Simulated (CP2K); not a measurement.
Wanted: the native input for a CP2K 2026.2 run.

```
Task                                   : band structure
Functional                             : revPBE
Potentials or basis                    : POTENTIAL_UZH Hf GTH-PBE-q12, Ge GTH-PBE-q4; TZVP-MOLOPT-PBE-GTH basis
Density cutoff                         : 9184 eV
k mesh                                 : 8 × 8 × 7
Occupations                            : fermi-dirac, width 0.05 eV
Spin                                   : no spin polarisation
SCF solver                             : diagonalisation with k points
Quickstep method                       : GPW
EPS_DEFAULT                            : 1.0E-10
EPS_SCF                                : 1.0E-6
MAX_SCF                                : 100
SCF_GUESS                              : ATOMIC
k points reduced by the point group    : yes
Mesh centred on Gamma                  : yes
CHOLESKY                               : OFF
EPS_EIGVAL                             : 1.0E-7
MIXING METHOD                          : BROYDEN_MIXING
MIXING ALPHA                           : 0.4
NBUFFER                                : 8
NGRIDS                                 : 4
Basis sets                             : Hf TZVP-MOLOPT-PBE-GTH-q12, Ge TZVP-MOLOPT-PBE-GTH-q4
Potentials                             : Hf GTH-PBE-q12 of POTENTIAL_UZH, Ge GTH-PBE-q4 of POTENTIAL_UZH
ADDED_MOS                              : [13]
Points a segment of the path (NPOINTS) : 6
Bands added on the path                : 6
REL_CUTOFF (Ry)                        : 60 Ry
MIXING BETA (1/bohr)                   : 1.5 1/bohr
CUTOFF of the grids                    : 675 Ry
```

Crystal: HfGe.

```
Hf Ge
1.0
     3.21967    0.00000    0.00000
     0.00000    3.21967    0.00000
     0.00000    0.00000    4.10843
Hf Ge
1 1
Cartesian
  1.6098 1.6098 0.0000
  0.0000 0.0000 0.0000
```

The cell was built by a generator and needn't be a form met in nature.

The input as run:

hfge_bands.inp

```
&GLOBAL
  PROJECT hfge_bands
  RUN_TYPE ENERGY_FORCE
  PRINT_LEVEL LOW
&END GLOBAL
&FORCE_EVAL
  METHOD QS
  STRESS_TENSOR ANALYTICAL
  &DFT
    BASIS_SET_FILE_NAME BASIS_MOLOPT_UZH
    POTENTIAL_FILE_NAME POTENTIAL_UZH
    &MGRID
      CUTOFF 675
      REL_CUTOFF 60
      NGRIDS 4
    &END MGRID
    &QS
      METHOD GPW
      EPS_DEFAULT 1.0E-10
    &END QS
    &KPOINTS
      SCHEME MONKHORST-PACK 8 8 7
      GAMMA_CENTERED T
      SYMMETRY T
      SYMMETRY_BACKEND SPGLIB
    &END KPOINTS
    &SCF
      SCF_GUESS ATOMIC
      EPS_SCF 1.0E-6
      MAX_SCF 100
      ADDED_MOS 13
      CHOLESKY OFF
      EPS_EIGVAL 1.0E-7
      &DIAGONALIZATION ON
        ALGORITHM STANDARD
      &END DIAGONALIZATION
      &MIXING ON
        METHOD BROYDEN_MIXING
        ALPHA 0.4
        BETA 1.5
        NBUFFER 8
      &END MIXING
      &SMEAR ON
        METHOD FERMI_DIRAC
        ELECTRONIC_TEMPERATURE [K] 580.226
      &END SMEAR
    &END SCF
    &XC
      &XC_FUNCTIONAL
        &GGA_X_PBE_R
        &END GGA_X_PBE_R
        &GGA_C_PBE
        &END GGA_C_PBE
      &END XC_FUNCTIONAL
    &END XC
    &PRINT
      &KPOINTS ON
      &END KPOINTS
      &MULLIKEN ON
      &END MULLIKEN
      &MO ON
        ENERGIES T
        OCCUPATION_NUMBERS T
        &EACH
          QS_SCF 0
        &END EACH
        ADD_LAST NUMERIC
      &END MO
      &LOWDIN ON
      &END LOWDIN
      &HIRSHFELD ON
        SHAPE_FUNCTION DENSITY
      &END HIRSHFELD
      &BAND_STRUCTURE
        FILE_NAME bands.bs
        ADDED_MOS 6
        &KPOINT_SET
          UNITS B_VECTOR
          NPOINTS 6
          SPECIAL_POINT GAMMA 0.00000000 0.00000000 0.00000000
          SPECIAL_POINT X 0.00000000 0.50000000 0.00000000
          SPECIAL_POINT M 0.50000000 0.50000000 0.00000000
          SPECIAL_POINT GAMMA 0.00000000 0.00000000 0.00000000
          SPECIAL_POINT Z 0.00000000 0.00000000 0.50000000
          SPECIAL_POINT R 0.00000000 0.50000000 0.50000000
          SPECIAL_POINT A 0.50000000 0.50000000 0.50000000
          SPECIAL_POINT Z 0.00000000 0.00000000 0.50000000
        &END KPOINT_SET
        &KPOINT_SET
          UNITS B_VECTOR
          NPOINTS 6
          SPECIAL_POINT X 0.00000000 0.50000000 0.00000000
          SPECIAL_POINT R 0.00000000 0.50000000 0.50000000
        &END KPOINT_SET
        &KPOINT_SET
          UNITS B_VECTOR
          NPOINTS 6
          SPECIAL_POINT M 0.50000000 0.50000000 0.00000000
          SPECIAL_POINT A 0.50000000 0.50000000 0.50000000
        &END KPOINT_SET
      &END BAND_STRUCTURE
    &END PRINT
  &END DFT
  &SUBSYS
    &CELL
      ABC 3.2196660000 3.2196660000 4.1084277000
      ALPHA_BETA_GAMMA 90.0000000000 90.0000000000 90.0000000000
      PERIODIC XYZ
    &END CELL
    &COORD
      SCALED
      Hf  0.5000000000 0.5000000000 0.0000000000
      Ge  0.0000000000 0.0000000000 0.0000000000
    &END COORD
    &KIND Hf
      BASIS_SET TZVP-MOLOPT-PBE-GTH-q12
      POTENTIAL GTH-PBE-q12
    &END KIND
    &KIND Ge
      BASIS_SET TZVP-MOLOPT-PBE-GTH-q4
      POTENTIAL GTH-PBE-q4
    &END KIND
    &PRINT
      &ATOMIC_COORDINATES ON
      &END ATOMIC_COORDINATES
      &CELL ON
      &END CELL
    &END PRINT
  &END SUBSYS
  &PRINT
    &FORCES ON
    &END FORCES
    &STRESS_TENSOR ON
    &END STRESS_TENSOR
  &END PRINT
&END FORCE_EVAL
```

Potentials or basis: POTENTIAL_UZH Hf GTH-PBE-q12, Ge GTH-PBE-q4; TZVP-MOLOPT-PBE-GTH basis.

Command:

```bash
$ OMP_NUM_THREADS=1 cp2k.psmp -i hfge_bands.inp -o hfge_bands.out
```

Results of the run:

The pressure is 62.6 GPa and the band gap on the k mesh is none (metal or under the smearing width). The mulliken charges are Hf +0.15; Ge -0.15 e and the hirshfeld charges are Hf +0.19; Ge -0.19 e.

Caveat: Mulliken charges move with the basis; the pressure on the cell as given is tens of GPa; the potentials were made for another functional, which shifts forces and pressure; spin-orbit coupling is left out, which moves the levels of the heavy elements; the basis of atomic orbitals isn't converged, which shifts pressures, moduli and gaps.

It took 35 s on 1 thread of Arm Neoverse V2, on a shared host, peak memory 0.35 GiB.
